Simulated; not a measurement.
This script makes vertical spin-state energies of CH2GaNO, SMILES O=C=[N][GaH2] with the DFT code, driven from Python.

`spin.py`:
```python
"""Vertical spin-state energies of CH2GaNO."""

import dft as az
from ase import Atoms


def main() -> None:
    atoms = Atoms(["O", "C", "N", "Ga", "H", "H"], positions=[
        [0.50978, -2.83573, 0.34195],
        [0.31159, -1.70649, 0.20726],
        [0.10782, -0.53581, 0.06757],
        [-0.22617, 1.24076, -0.15048],
        [-0.02754, 1.8143, -1.57124],
        [-0.67547, 2.02297, 1.10494],
    ])
    mol = az.Crystal.molecule_from_ase(atoms)

    job = (
        mol.calculation()
        .basis(gaussian="6-31G*")
        .correlation("MP2")
    )
    found = {}
    for unpaired in [0, 2]:
        report = job.spin("collinear", total=unpaired).run(threads=1, pin="off").report
        s = unpaired / 2
        found[unpaired] = report["free_energy_ev"]
        print(f"2S+1 = {unpaired + 1}: E = {found[unpaired]:.5f} eV, <S^2> = {abs(report['mean_field']['state']['spin_squared']):.3f} (pure state {s * (s + 1):.2f})")
    lowest = min(found, key=found.get)
    for unpaired, e in found.items():
        print(f"multiplicity {unpaired + 1}: {(e - found[lowest]):.3f} eV above the lowest")


if __name__ == "__main__":
    main()
```

Which spin state is lowest at this geometry, and how far above lie the others?

In order: multiplicity 1 (+0.00 eV) and multiplicity 3 (+5.89 eV), all at the one geometry.

The output:

`python spin.py` gives:
```text
2S+1 = 1: E = -56927.05945 eV, <S^2> = 0.000 (pure state 0.00)
2S+1 = 3: E = -56921.17389 eV, <S^2> = 2.110 (pure state 2.00)
multiplicity 1: 0.000 eV above the lowest
multiplicity 3: 5.886 eV above the lowest
```

Total energies depend on the basis set; only differences at equal settings carry meaning. The geometry is a force-field or estimated start, not a minimum of this method, and the basis set is short of its limit. All parts are taken at fixed geometry, without zero-point energy. S² is that of the Hartree-Fock reference. It ran for 17 s on 1 thread of Arm Neoverse V2 (shared host), peak memory 0.3 GiB.
